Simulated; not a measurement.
# PH2Br: one candidate of a structure search, part 4 of 4

The task: take a trial cell of PH2Br to zero force and stress.

DFT PBE+D3(BJ), scalar-relativistic, plane waves, PAW. Earlier steps stand in the parts before.

### Step 6. Changing settings: mp_grid.grid [10, 10, 6]

input.yaml

```yaml
crystal:
  lattice:
    - [4.7831682203, 0.0, 0.0]
    - [-2.3915841102, 4.1423451894, 0.0]
    - [0.0, 0.0, 5.5115209537]
  atoms:
    - { symbol: H, position: [0.3333333333, 0.6666666667, 0.3186456775] }
    - { symbol: H, position: [0.6666666667, 0.3333333333, 0.8186456775] }
    - { symbol: H, position: [0.3333333333, 0.6666666667, 0.1813543225] }
    - { symbol: H, position: [0.6666666667, 0.3333333333, 0.6813543225] }
    - { symbol: P, position: [0.0, 0.0, 0.25] }
    - { symbol: P, position: [0.0, 0.0, 0.75] }
    - { symbol: Br, position: [0.3333333333, 0.6666666667, 0.75] }
    - { symbol: Br, position: [0.6666666667, 0.3333333333, 0.25] }
basis:
  ecutwfc: 420
kpoints:
  mp_grid: { grid: [10, 10, 6] }
hamiltonian:
  xc: pbe
  dispersion: d3bj
scf:
  occupations: { method: gaussian, width: 0.1 }
output:
  forces: true
  eigenvalues: true
  stress: true
relax:
  adjacent_minimum: "off"
  f_tol: 0.01
  max_steps: 80
  cell: { stress_tol: 0.05 }
```

Started as:

```
$ dft run input.yaml --threads 1 --pin off --max-ram 2560MiB --backend cpu --events-out ev --progress --plain --runs-dir out
```

Standard output:

```text
Warning: RAYON_NUM_THREADS=1 ignored (pool sized by the plan → 1); use --threads N
The last accepted step is kept in <dir> (removed where the run ends without a failure and the disk answers)
Engine: dft, aarch64-unknown-linux-gnu
Pseudopotentials: kind: paw
Pseudopotential: H, paw, valence charge 1, recommended cutoff 420 eV (normal), H.paw
Pseudopotential: P, paw, valence charge 5, recommended cutoff 420 eV (normal), P.paw
Pseudopotential: Br, paw, valence charge 7, recommended cutoff 420 eV (normal), Br.paw
Functional definition: PBE
  parameter kappa = 0.804
  parameter beta = 0.06672455060314922
  exchange = pbe_x(kappa = kappa, mu = beta*pi^2/3)
  correlation = pbe_c(beta = beta)
Crystal: 8 atoms, lattice volume = 109.203 Å³
Basis set: ecut = 420 eV, 2065 PW (Γ), exchange–correlation on 64×64×80 points (8 copies of the dense FFT grid, shifted against one another)
Bands: 22, of which v1, the nominal top of the filled ones, is band 14 counted from 1 (13 counted from 0)
Symmetry: 24 space group operations
Space group: P63/mmc (ITA 194), of the structure as read, at distance tolerance 4.8e-5 Å
k-points: 56 of 600
Non-local potential: H, projectors of the file, l = 0: 2, l = 1: 1
Non-local potential: P, projectors of the file, l = 0: 2, l = 1: 2, l = 2: 2
Non-local potential: Br, projectors of the file, l = 0: 2, l = 1: 2, l = 2: 2
PAW form: soft (Blöchl's): semilocal exchange-correlation on the pseudo side does not see the compensation charge
PAW one-centre angular grid: H, 110 points (default); XC on 64 Gauss nodes
PAW one-centre angular grid: P, 110 points (default); XC on 64 Gauss nodes
PAW one-centre angular grid: Br, 110 points (default); XC on 64 Gauss nodes
Initial density: superposition of atomic densities (neutral atoms: chi_scale 0, normalization atom), corrected by the library's trained network
Initial wavefunctions: pseudopotential atomic-orbital guess
Functional: x = pbe(κ = 0.804, μ = 0.2195149727645171), c = pbe(β = 0.06672455060314922)
SCF iter   1: F=—  HF=-7138.621468 eV  |F-HF|=—  |Δ(HF+E_count)|=         —  Δρ=4.93e-3  dr2=6.29e-2  ethr=1.77e-3  ⟨swp⟩=7.7  Hψ=7581  notcnv=0  defer=14
preconditioner: auto → Kerker (q_TF=auto, 2.175 Å⁻¹)  [metal: Δε(μ)=0.040 eV  Ē_g=10.356 eV  σ=0.100 eV  W_gap=0.22  n_scr=20 (ndim 8)  ℏωp=18.8 eV  f_vac=0.000  D(μ)=4.79/eV (n_scr^D=40)]
SCF iter   2: F=—  HF=-7138.611003 eV  |F-HF|=—  |Δ(HF+E_count)|=   1.05e-2  Δρ=3.15e-3  dr2=2.90e-2  ethr=2.25e-4  ⟨swp⟩=2.0  Hψ=2082  notcnv=0  defer=16
SCF iter   3: F=—  HF=-7138.603789 eV  |F-HF|=—  |Δ(HF+E_count)|=   7.21e-3  Δρ=6.44e-4  dr2=4.15e-4  ethr=1.04e-4  ⟨swp⟩=2.4  Hψ=1794  notcnv=0  defer=17
SCF iter   4: F=—  HF=-7138.603813 eV  |F-HF|=—  |Δ(HF+E_count)|=   2.40e-5  Δρ=1.47e-4  dr2=7.19e-5  ethr=1.48e-6  ⟨swp⟩=2.3  Hψ=1931  notcnv=0  defer=16
SCF iter   5: F=—  HF=-7138.603799 eV  |F-HF|=—  |Δ(HF+E_count)|=   1.41e-5  Δρ=3.48e-5  dr2=1.20e-6  ethr=2.57e-7  ⟨swp⟩=2.5  Hψ=1870  notcnv=0  defer=18
SCF iter   6: F=-7138.603799 eV  HF=-7138.603799 eV  |F-HF|=3.05e-8  |Δ(HF+E_count)|=   7.75e-7  Δρ=5.80e-6  dr2=3.93e-8  ethr=3.57e-10  ⟨swp⟩=12.0  Hψ=8191  notcnv=0
SCF 1 converged in 6 iterations: F = -7138.603799 eV  dr2 = 3.93e-8
relax step   1: F+E_penalty+E_count = -7138.60379931 eV  Δ(F+E_penalty+E_count) = +0.000e0 eV  max|allowed force component| = 2.419e-2 eV/Å  Δτ_max = 0.0000 Å  P = +0.467 GPa  Ω = 109.203 Å³  (6 SCF iters, dr2 threshold 1.00e-7 eV, accepted)
Crystal: 8 atoms, lattice volume = 110.765 Å³
Basis set: ecut = 420 eV, 2131 PW (Γ), exchange–correlation on 64×64×80 points (8 copies of the dense FFT grid, shifted against one another)
Initial density: handed on by an earlier stage of this run
Initial wavefunctions: those handed on with the density
iter 1 solved again at ethr=1.62e-5 eV; its pass at ethr=3.10e-3 eV (dr2=4.53e-3 eV) is discarded
SCF iter   1: F=—  HF=-7138.608372 eV  |F-HF|=—  |Δ(HF+E_count)|=         —  Δρ=1.32e-3  dr2=4.53e-3  ethr=1.62e-5  ⟨swp⟩=2.0  Hψ=7955  notcnv=0
preconditioner: auto → Kerker (q_TF=auto, 2.169 Å⁻¹)  [metal: Δε(μ)=0.010 eV  Ē_g=10.340 eV  σ=0.100 eV  W_gap=0.06  n_scr=20 (ndim 8)  ℏωp=18.7 eV  f_vac=0.000  D(μ)=5.89/eV (n_scr^D=58)]
SCF iter   2: F=—  HF=-7138.607674 eV  |F-HF|=—  |Δ(HF+E_count)|=   6.97e-4  Δρ=8.13e-4  dr2=1.94e-3  ethr=1.62e-5  ⟨swp⟩=1.0  Hψ=1232  notcnv=0
SCF iter   3: F=—  HF=-7138.607249 eV  |F-HF|=—  |Δ(HF+E_count)|=   4.26e-4  Δρ=2.09e-4  dr2=3.68e-5  ethr=6.94e-6  ⟨swp⟩=2.7  Hψ=1885  notcnv=0
SCF iter   4: F=—  HF=-7138.607246 eV  |F-HF|=—  |Δ(HF+E_count)|=   3.04e-6  Δρ=7.80e-5  dr2=1.73e-5  ethr=1.31e-7  ⟨swp⟩=2.0  Hψ=2012  notcnv=0
iter 5 did not close the SCF: its close was put off for the readings that it lacked (scf_convergence_deferred on its scf_iter line)
SCF iter   5: F=-7138.607242 eV  HF=-7138.607242 eV  |F-HF|=3.30e-7  |Δ(HF+E_count)|=   3.68e-6  Δρ=1.58e-5  dr2=6.18e-7  ethr=6.17e-8  ⟨swp⟩=2.1  Hψ=1923  notcnv=0
SCF iter   6: F=-7138.607242 eV  HF=-7138.607242 eV  |F-HF|=1.36e-9  |Δ(HF+E_count)|=   3.84e-8  Δρ=2.50e-6  dr2=1.23e-8  ethr=2.21e-9  ⟨swp⟩=4.5  Hψ=6519  notcnv=0
SCF 2 converged in 6 iterations: F = -7138.607242 eV  dr2 = 1.23e-8
relax step   2: F+E_penalty+E_count = -7138.60724183 eV  Δ(F+E_penalty+E_count) = -3.443e-3 eV  max|allowed force component| = 3.936e-4 eV/Å  Δτ_max = 0.0011 Å  P = -0.114 GPa  Ω = 110.765 Å³  energy of the carried Pulay correction = -9.492e-4 eV  (6 SCF iters, dr2 threshold 8.00e-7 eV, accepted)
Crystal: 8 atoms, lattice volume = 110.385 Å³
iter 1 solved again at ethr=1.70e-6 eV; its pass at ethr=3.10e-3 eV (dr2=4.76e-4 eV) is discarded
SCF iter   1: F=—  HF=-7138.608179 eV  |F-HF|=—  |Δ(HF+E_count)|=         —  Δρ=5.18e-4  dr2=3.26e-4  ethr=1.70e-6  ⟨swp⟩=3.2  Hψ=7341  notcnv=0
preconditioner: auto → Kerker (q_TF=auto, 2.171 Å⁻¹)  [metal: Δε(μ)=0.021 eV  Ē_g=10.342 eV  σ=0.100 eV  W_gap=0.12  n_scr=20 (ndim 8)  ℏωp=18.7 eV  f_vac=0.000  D(μ)=6.04/eV (n_scr^D=58)]
SCF iter   2: F=—  HF=-7138.608118 eV  |F-HF|=—  |Δ(HF+E_count)|=   6.06e-5  Δρ=3.06e-4  dr2=1.39e-4  ethr=1.16e-6  ⟨swp⟩=1.0  Hψ=1232  notcnv=0
SCF iter   3: F=—  HF=-7138.608071 eV  |F-HF|=—  |Δ(HF+E_count)|=   4.77e-5  Δρ=6.66e-5  dr2=3.61e-6  ethr=4.98e-7  ⟨swp⟩=2.1  Hψ=1803  notcnv=0
SCF iter   4: F=—  HF=-7138.608071 eV  |F-HF|=—  |Δ(HF+E_count)|=   7.60e-7  Δρ=1.44e-5  dr2=3.74e-7  ethr=1.29e-8  ⟨swp⟩=2.5  Hψ=2075  notcnv=0
iter 5 did not close the SCF: its close was put off for the readings that it lacked (scf_convergence_deferred on its scf_iter line)
SCF iter   5: F=-7138.608071 eV  HF=-7138.608071 eV  |F-HF|=7.80e-9  |Δ(HF+E_count)|=   8.08e-8  Δρ=3.32e-6  dr2=9.14e-9  ethr=1.33e-9  ⟨swp⟩=2.1  Hψ=1847  notcnv=0
SCF iter   6: F=-7138.608071 eV  HF=-7138.608071 eV  |F-HF|=1.66e-10  |Δ(HF+E_count)|=   9.02e-9  Δρ=3.94e-7  dr2=1.63e-10  ethr=3.26e-11  ⟨swp⟩=3.7  Hψ=5548  notcnv=0
SCF 3 converged in 6 iterations: F = -7138.608071 eV  dr2 = 1.63e-10
relax step   3: F+E_penalty+E_count = -7138.60807126 eV  Δ(F+E_penalty+E_count) = -8.294e-4 eV  max|allowed force component| = 2.013e-3 eV/Å  Δτ_max = 0.0018 Å  P = +0.003 GPa  Ω = 110.385 Å³  energy of the carried Pulay correction = -7.196e-4 eV  (6 SCF iters, dr2 threshold 2.48e-7 eV, accepted)
Basis set: ecut = 420 eV, 2131 PW (Γ), exchange–correlation on 72×72×80 points (8 copies of the dense FFT grid, shifted against one another)
Initial wavefunctions: pseudopotential atomic-orbital guess (no wavefunctions were taken with the density)
iter 1 solved again at ethr=1.09e-7 eV; its pass at ethr=3.10e-3 eV (dr2=3.05e-5 eV) is discarded
SCF iter   1: F=—  HF=-7138.608755 eV  |F-HF|=—  |Δ(HF+E_count)|=         —  Δρ=1.06e-4  dr2=4.22e-7  ethr=1.09e-7  ⟨swp⟩=4.9  Hψ=12125  notcnv=0
preconditioner: auto → Kerker (q_TF=auto, 2.171 Å⁻¹)  [metal: Δε(μ)=0.020 eV  Ē_g=10.341 eV  σ=0.100 eV  W_gap=0.11  n_scr=20 (ndim 8)  ℏωp=18.7 eV  f_vac=0.000  D(μ)=6.03/eV (n_scr^D=58)]
SCF iter   2: F=—  HF=-7138.608858 eV  |F-HF|=—  |Δ(HF+E_count)|=   1.03e-4  Δρ=5.42e-5  dr2=1.15e-7  ethr=1.51e-9  ⟨swp⟩=2.4  Hψ=2207  notcnv=0
SCF iter   3: F=—  HF=-7138.608893 eV  |F-HF|=—  |Δ(HF+E_count)|=   3.44e-5  Δρ=9.34e-7  dr2=2.64e-10  ethr=4.10e-10  ⟨swp⟩=2.1  Hψ=1880  notcnv=0
iter 4 did not close the SCF: its close was put off for the readings that it lacked (scf_convergence_deferred on its scf_iter line)
SCF iter   4: F=-7138.608893 eV  HF=-7138.608893 eV  |F-HF|=8.57e-10  |Δ(HF+E_count)|=   3.83e-9  Δρ=3.98e-7  dr2=6.84e-11  ethr=1.00e-12  ⟨swp⟩=2.7  Hψ=2314  notcnv=0
iter 5 did not close the SCF: its close was put off for the readings that it lacked (scf_convergence_deferred on its scf_iter line)
SCF iter   5: F=-7138.608893 eV  HF=-7138.608893 eV  |F-HF|=6.37e-12  |Δ(HF+E_count)|=  8.71e-10  Δρ=5.02e-8  dr2=2.66e-12  ethr=1.00e-12  ⟨swp⟩=2.3  Hψ=1885  notcnv=0
SCF iter   6: F=-7138.608893 eV  HF=-7138.608893 eV  |F-HF|=2.73e-12  |Δ(HF+E_count)|=  9.09e-12  Δρ=9.91e-9  dr2=1.08e-13  ethr=1.00e-12  ⟨swp⟩=4.3  Hψ=5329  notcnv=0
SCF 4 converged in 6 iterations: F = -7138.608893 eV  dr2 = 1.08e-13
relax step   4: F+E_penalty+E_count = -7138.60889260 eV  Δ(F+E_penalty+E_count) = -8.213e-4 eV  max|allowed force component| = 2.992e-3 eV/Å  Δτ_max = 0.0000 Å  P = +0.009 GPa  Ω = 110.385 Å³  stress off target by 5.08e-2 GPa  SCF on the basis re-selected at this cell (its energy is not comparable with the rows above)  (6 SCF iters)
basis re-selected at this cell: Δ(F+E_penalty+E_count) = -8.213e-4 eV, ΔP = +0.006 GPa vs the last step (what re-selecting the basis moved, of the pressure what is left beyond the Pulay correction that the steps carried, after the strain that the cell walked since its last selection, with what the two solves' SCF thresholds leave and, on support functions, any second-order correction that the steps lacked; it is no measure of the basis error at this ecutwfc). The dense FFT grid was sized anew with the basis: this SCF ran on 36×36×40 points, the steps before it on 32×32×40, so part of this shift can come from that change (see relax.cell in the input reference). This SCF's stress stands 5.08e-2 GPa from its target on what of the cell is left free (relax.cell.stress_tol is 5.00e-2 GPa) and its largest allowed force component is 2.99e-3 eV/Å (relax.f_tol is 1.00e-2 eV/Å): not within both, so this SCF does not close the relaxation
Crystal: 8 atoms, lattice volume = 110.397 Å³
iter 1 solved again at ethr=2.48e-7 eV; its pass at ethr=3.10e-3 eV (dr2=6.95e-5 eV) is discarded
SCF iter   1: F=—  HF=-7138.608937 eV  |F-HF|=—  |Δ(HF+E_count)|=         —  Δρ=1.67e-4  dr2=5.11e-5  ethr=2.48e-7  ⟨swp⟩=3.0  Hψ=7225  notcnv=0
preconditioner: auto → Kerker (q_TF=auto, 2.171 Å⁻¹)  [metal: Δε(μ)=0.021 eV  Ē_g=10.341 eV  σ=0.100 eV  W_gap=0.12  n_scr=20 (ndim 8)  ℏωp=18.7 eV  f_vac=0.000  D(μ)=6.10/eV (n_scr^D=58)]
SCF iter   2: F=—  HF=-7138.608931 eV  |F-HF|=—  |Δ(HF+E_count)|=   5.68e-6  Δρ=9.62e-5  dr2=2.08e-5  ethr=1.82e-7  ⟨swp⟩=1.0  Hψ=1234  notcnv=0
SCF iter   3: F=—  HF=-7138.608927 eV  |F-HF|=—  |Δ(HF+E_count)|=   4.22e-6  Δρ=1.87e-5  dr2=4.51e-7  ethr=7.42e-8  ⟨swp⟩=2.6  Hψ=1889  notcnv=0
SCF iter   4: F=—  HF=-7138.608927 eV  |F-HF|=—  |Δ(HF+E_count)|=   2.00e-7  Δρ=3.41e-6  dr2=2.83e-8  ethr=1.61e-9  ⟨swp⟩=2.5  Hψ=2067  notcnv=0
iter 5 did not close the SCF: its close was put off for the readings that it lacked (scf_convergence_deferred on its scf_iter line)
SCF iter   5: F=-7138.608927 eV  HF=-7138.608927 eV  |F-HF|=3.57e-10  |Δ(HF+E_count)|=   1.13e-9  Δρ=1.01e-6  dr2=9.87e-10  ethr=1.01e-10  ⟨swp⟩=2.4  Hψ=1970  notcnv=0
SCF iter   6: F=-7138.608927 eV  HF=-7138.608927 eV  |F-HF|=1.73e-11  |Δ(HF+E_count)|=  6.41e-10  Δρ=1.16e-7  dr2=1.73e-11  ethr=3.53e-12  ⟨swp⟩=3.6  Hψ=5586  notcnv=0
SCF 5 converged in 6 iterations: F = -7138.608927 eV  dr2 = 1.73e-11
relax step   5: F+E_penalty+E_count = -7138.60892690 eV  Δ(F+E_penalty+E_count) = -3.430e-5 eV  max|allowed force component| = 1.189e-3 eV/Å  Δτ_max = 0.0004 Å  P = +0.004 GPa  Ω = 110.397 Å³  energy of the carried Pulay correction = -7.746e-6 eV  (6 SCF iters, dr2 threshold 6.45e-9 eV, accepted)
iter 1 solved again at ethr=1.07e-7 eV; its pass at ethr=3.10e-3 eV (dr2=3.00e-5 eV) is discarded
SCF iter   1: F=—  HF=-7138.608921 eV  |F-HF|=—  |Δ(HF+E_count)|=         —  Δρ=1.72e-5  dr2=9.18e-9  ethr=1.07e-7  ⟨swp⟩=5.0  Hψ=12204  notcnv=0
eigensolver tolerance schedule: the retry pair's looser diagonalisation over-reported the residual by 3269.17 of it (diagonalisation noise at 0.13 of the residual, at the tolerance the schedule requests for it); recorded, not acted on — ethr = c·dr2/N_el stays at c = 1.0e-1
preconditioner: auto → Kerker (q_TF=auto, 2.171 Å⁻¹)  [metal: Δε(μ)=0.023 eV  Ē_g=10.340 eV  σ=0.100 eV  W_gap=0.13  n_scr=20 (ndim 8)  ℏωp=18.7 eV  f_vac=0.000  D(μ)=6.10/eV (n_scr^D=58)]
SCF iter   2: F=—  HF=-7138.608926 eV  |F-HF|=—  |Δ(HF+E_count)|=   4.17e-6  Δρ=8.74e-6  dr2=2.31e-9  ethr=3.28e-11  ⟨swp⟩=3.9  Hψ=3204  notcnv=0
iter 3 did not close the SCF: its close was put off for the readings that it lacked (scf_convergence_deferred on its scf_iter line)
SCF iter   3: F=-7138.608927 eV  HF=-7138.608927 eV  |F-HF|=3.00e-8  |Δ(HF+E_count)|=   1.16e-6  Δρ=1.41e-6  dr2=6.42e-11  ethr=8.24e-12  ⟨swp⟩=2.9  Hψ=1921  notcnv=0
iter 4 did not close the SCF: its close was put off for the readings that it lacked (scf_convergence_deferred on its scf_iter line)
SCF iter   4: F=-7138.608927 eV  HF=-7138.608927 eV  |F-HF|=1.09e-11  |Δ(HF+E_count)|=   3.00e-8  Δρ=1.04e-7  dr2=5.48e-12  ethr=1.00e-12  ⟨swp⟩=1.1  Hψ=1275  notcnv=0
iter 5 did not close the SCF: its close was put off for the readings that it lacked (scf_convergence_deferred on its scf_iter line)
SCF iter   5: F=-7138.608927 eV  HF=-7138.608927 eV  |F-HF|=9.09e-13  |Δ(HF+E_count)|=  1.18e-11  Δρ=2.46e-8  dr2=4.39e-13  ethr=1.00e-12  ⟨swp⟩=1.0  Hψ=1233  notcnv=0
iter 6 did not close the SCF: its close was put off for the readings that it lacked (scf_convergence_deferred on its scf_iter line)
SCF iter   6: F=-7138.608927 eV  HF=-7138.608927 eV  |F-HF|=1.82e-12  |Δ(HF+E_count)|=  9.09e-13  Δρ=7.95e-9  dr2=5.27e-14  ethr=1.00e-12  ⟨swp⟩=1.0  Hψ=1233  notcnv=0
SCF iter   7: F=-7138.608927 eV  HF=-7138.608927 eV  |F-HF|=0.00e0  |Δ(HF+E_count)|=    0.00e0  Δρ=1.80e-9  dr2=2.62e-15  ethr=1.00e-12  ⟨swp⟩=3.3  Hψ=4760  notcnv=0
SCF 6 converged in 7 iterations: F = -7138.608927 eV  dr2 = 2.62e-15
relax step   6: F+E_penalty+E_count = -7138.60892683 eV  Δ(F+E_penalty+E_count) = +6.556e-8 eV  max|allowed force component| = 1.292e-3 eV/Å  Δτ_max = 0.0000 Å  P = +0.004 GPa  Ω = 110.397 Å³  stress off target by 9.88e-3 GPa  SCF on the basis re-selected at this cell (its energy is not comparable with the rows above)  (7 SCF iters)
basis re-selected at this cell: Δ(F+E_penalty+E_count) = +6.556e-8 eV, ΔP = -0.000 GPa vs the last step (what re-selecting the basis moved, of the pressure what is left beyond the Pulay correction that the steps carried, after the strain that the cell walked since its last selection, with what the two solves' SCF thresholds leave and, on support functions, any second-order correction that the steps lacked; it is no measure of the basis error at this ecutwfc). This SCF's stress stands 9.88e-3 GPa from its target on what of the cell is left free (relax.cell.stress_tol is 5.00e-2 GPa) and its largest allowed force component is 1.29e-3 eV/Å (relax.f_tol is 1.00e-2 eV/Å): within both
SCF converged after 7 iterations
Free energy (F): -7138.608927 eV
Harris-Foulkes:  -7138.608927 eV  (|F-HF|=0.00e0)
Internal energy: -7138.578445 eV  (E = F + TS)
E sigma→0 (E₀):  -7138.593686 eV
Entropy (-TS):   -0.030482 eV (-3.810 meV/atom)
Fermi energy:    5.104487 eV
--- Per-component energies (eV) ---
  E_band       = -34.186483
  E_kinetic    = 452.531588
  E_local      = -508.967332  (includes V_loc(G=0)·N_el)
  E_nonlocal   = 215.488818
  E_hartree    = 107.355203
  E_xc         = -680.887149
  E_vxc        = -366.287859  (∫ρ·V_xc dr)
  E_paw        = -5634.677762  (= ΣΔE_a)
  E_vpaw       = -41.656986  (= ΣTr[D̂ρ^β])
  E_aug_tail   = -0.005119  (compensation charges beyond the density's cutoff)
  E_ewald      = -1087.948011
  E_disp       = -1.468682  (pairwise vdW)
  E_smearing   = -0.030482  (= −TS)
  E_closure    = 0.000000  (closes the sum)
  Σ components = -7138.608927   (vs F -7138.608927, Δ=0.00e0)
--- Forces (eV/Å), atoms counted from 1 ---
  atom   1  H     -0.00000000    -0.00000000    -0.00129248
  atom   2  H      0.00000000     0.00000000    -0.00129248
  atom   3  H     -0.00000000    -0.00000000     0.00129248
  atom   4  H      0.00000000     0.00000000     0.00129248
  atom   5  P     -0.00000000    -0.00000000     0.00000000
  atom   6  P      0.00000000     0.00000000     0.00000000
  atom   7  Br    -0.00000000    -0.00000000     0.00000000
  atom   8  Br     0.00000000     0.00000000     0.00000000
  max |Σ_I F_I| component: 3.70e-17 eV/Å
--- Stress (GPa, compression-positive) ---
        0.009880      -0.000000       0.000000
       -0.000000       0.009880       0.000000
        0.000000       0.000000      -0.008150
  P = ⅓ Tr σ = 0.0039 GPa (0.039 kbar)
--- Band table (eV; the first three rows and the last of 56) ---
  k-point 0: bands = ["-11.0695", "-10.3211", "-5.2634", "-3.1548", "-0.6288", "-0.5205", "-0.3331", "0.5048", "0.5048", "0.7254", "0.7254", "2.5865", "2.7752", "4.7423", "4.7423", "5.2968", "5.2968", "9.7722", "11.0223", "11.0223", "12.9878", "12.9878"]
  k-point 1: bands = ["-11.0196", "-10.3700", "-5.1829", "-3.4969", "-0.7181", "-0.6295", "0.0161", "0.5385", "0.5385", "0.7318", "0.7318", "2.8516", "3.2649", "4.6910", "4.6910", "5.1360", "5.1360", "8.6679", "11.4868", "11.4868", "13.1364", "13.1364"]
  k-point 2: bands = ["-10.8824", "-10.5057", "-4.9479", "-4.0743", "-1.0459", "-1.0133", "0.6193", "0.6193", "0.7338", "0.7338", "1.2761", "3.1434", "4.3347", "4.6054", "4.6054", "4.8281", "4.8281", "6.9051", "11.9062", "12.4213", "12.6670", "12.6670"]
  k-point 55: bands = ["-10.4320", "-10.4320", "-5.3490", "-5.3490", "-2.6349", "-2.6349", "1.2810", "1.2810", "2.4896", "2.4896", "3.1581", "3.1581", "4.2948", "4.2948", "4.8801", "4.8801", "7.2394", "7.2394", "9.8246", "9.8246", "13.3961", "13.3961"]
--- Relaxed structure (4 steps of the walk, 4 accepted, 2 SCFs on fresh bases) ---
  F+E_penalty+E_count = -7138.60892683 eV   max|allowed force component| = 1.292e-3 eV/Å   (the final SCF, on the basis selected at the relaxed cell)
  cell:  # Å, volume = 110.3968 Å³
    - [4.829115615429128, 2.9144770237133084e-11, 0.0]
    - [-2.4145578077398038, 4.182136800759176, 0.0]
    - [0.0, 0.0, 5.466265786392127]
  atoms:
    - { symbol: H, position: [0.33333333333333326, 0.6666666666666665, 0.31925612487452765] }
    - { symbol: H, position: [0.6666666666666665, 0.33333333333333326, 0.8192561248745277] }
    - { symbol: H, position: [0.33333333333333326, 0.6666666666666665, 0.18074387512547227] }
    - { symbol: H, position: [0.6666666666666665, 0.33333333333333326, 0.6807438751254723] }
    - { symbol: P, position: [-2.2368063117679623e-33, -1.3173217728122334e-34, 0.24999999999999997] }
    - { symbol: P, position: [1.1249662092520466e-33, 3.6420072545981536e-34, 0.7499999999999999] }
    - { symbol: Br, position: [0.33333333333333326, 0.6666666666666665, 0.7499999999999999] }
    - { symbol: Br, position: [0.6666666666666665, 0.33333333333333326, 0.24999999999999997] }
```

It took 42 s on 1 thread of Arm Neoverse V2, shared host; peak memory 0.42 GiB.

```
    run     ending  energy change  pressure (GPa)  gap (eV)  force (eV/Å)  cycles  time
 step 5  converged              0             0.0      0.00          0.00       -  67 s
variant  converged  +2.5 meV/atom             0.0      0.00          0.00       -  42 s
```

Changing the k-point mesh moves the energy by +2.5 meV/atom, and the final volume goes from 110.57 to 110.40 Å³. Sampling errors of the energy have no fixed sign.

### Step 7. Results

What follows sums up all 4 parts. Changes of volume or cell count from the first structure of part 1.

```
                                                                       quantity                                                                       value
                                         symmetry at the end (tolerance 0.05 Å)                                              space group P6_3/mmc (No. 194)
                                                              conventional cell  a = 4.850 Å, b = 4.850 Å, c = 5.429 Å, α = 90.00°, β = 90.00°, γ = 120.00°
                                                                         volume                                                               13.82 Å³/atom
energy over the elements (uncorrected; H, N, O, F and Cl as molecules), black P                                                               +0.47 eV/atom
                                                                gap on the mesh                                                                none (metal)
```

In words: The space group P6_3/mmc (No. 194) is kept, and the volume per atom shrinks by 32.5 % from the first guess. With a positive formation energy it can't be a ground state. No finished test with a distortion of lower symmetry is shown, so the end may be a saddle point. The log warns that the dispersion term switches its coefficients with the atoms' coordination near these geometries, so kinks or extra dips may come from it and not from the bonding. The final runs have no spin polarisation, so no magnetic state was tried and one may lie lower.
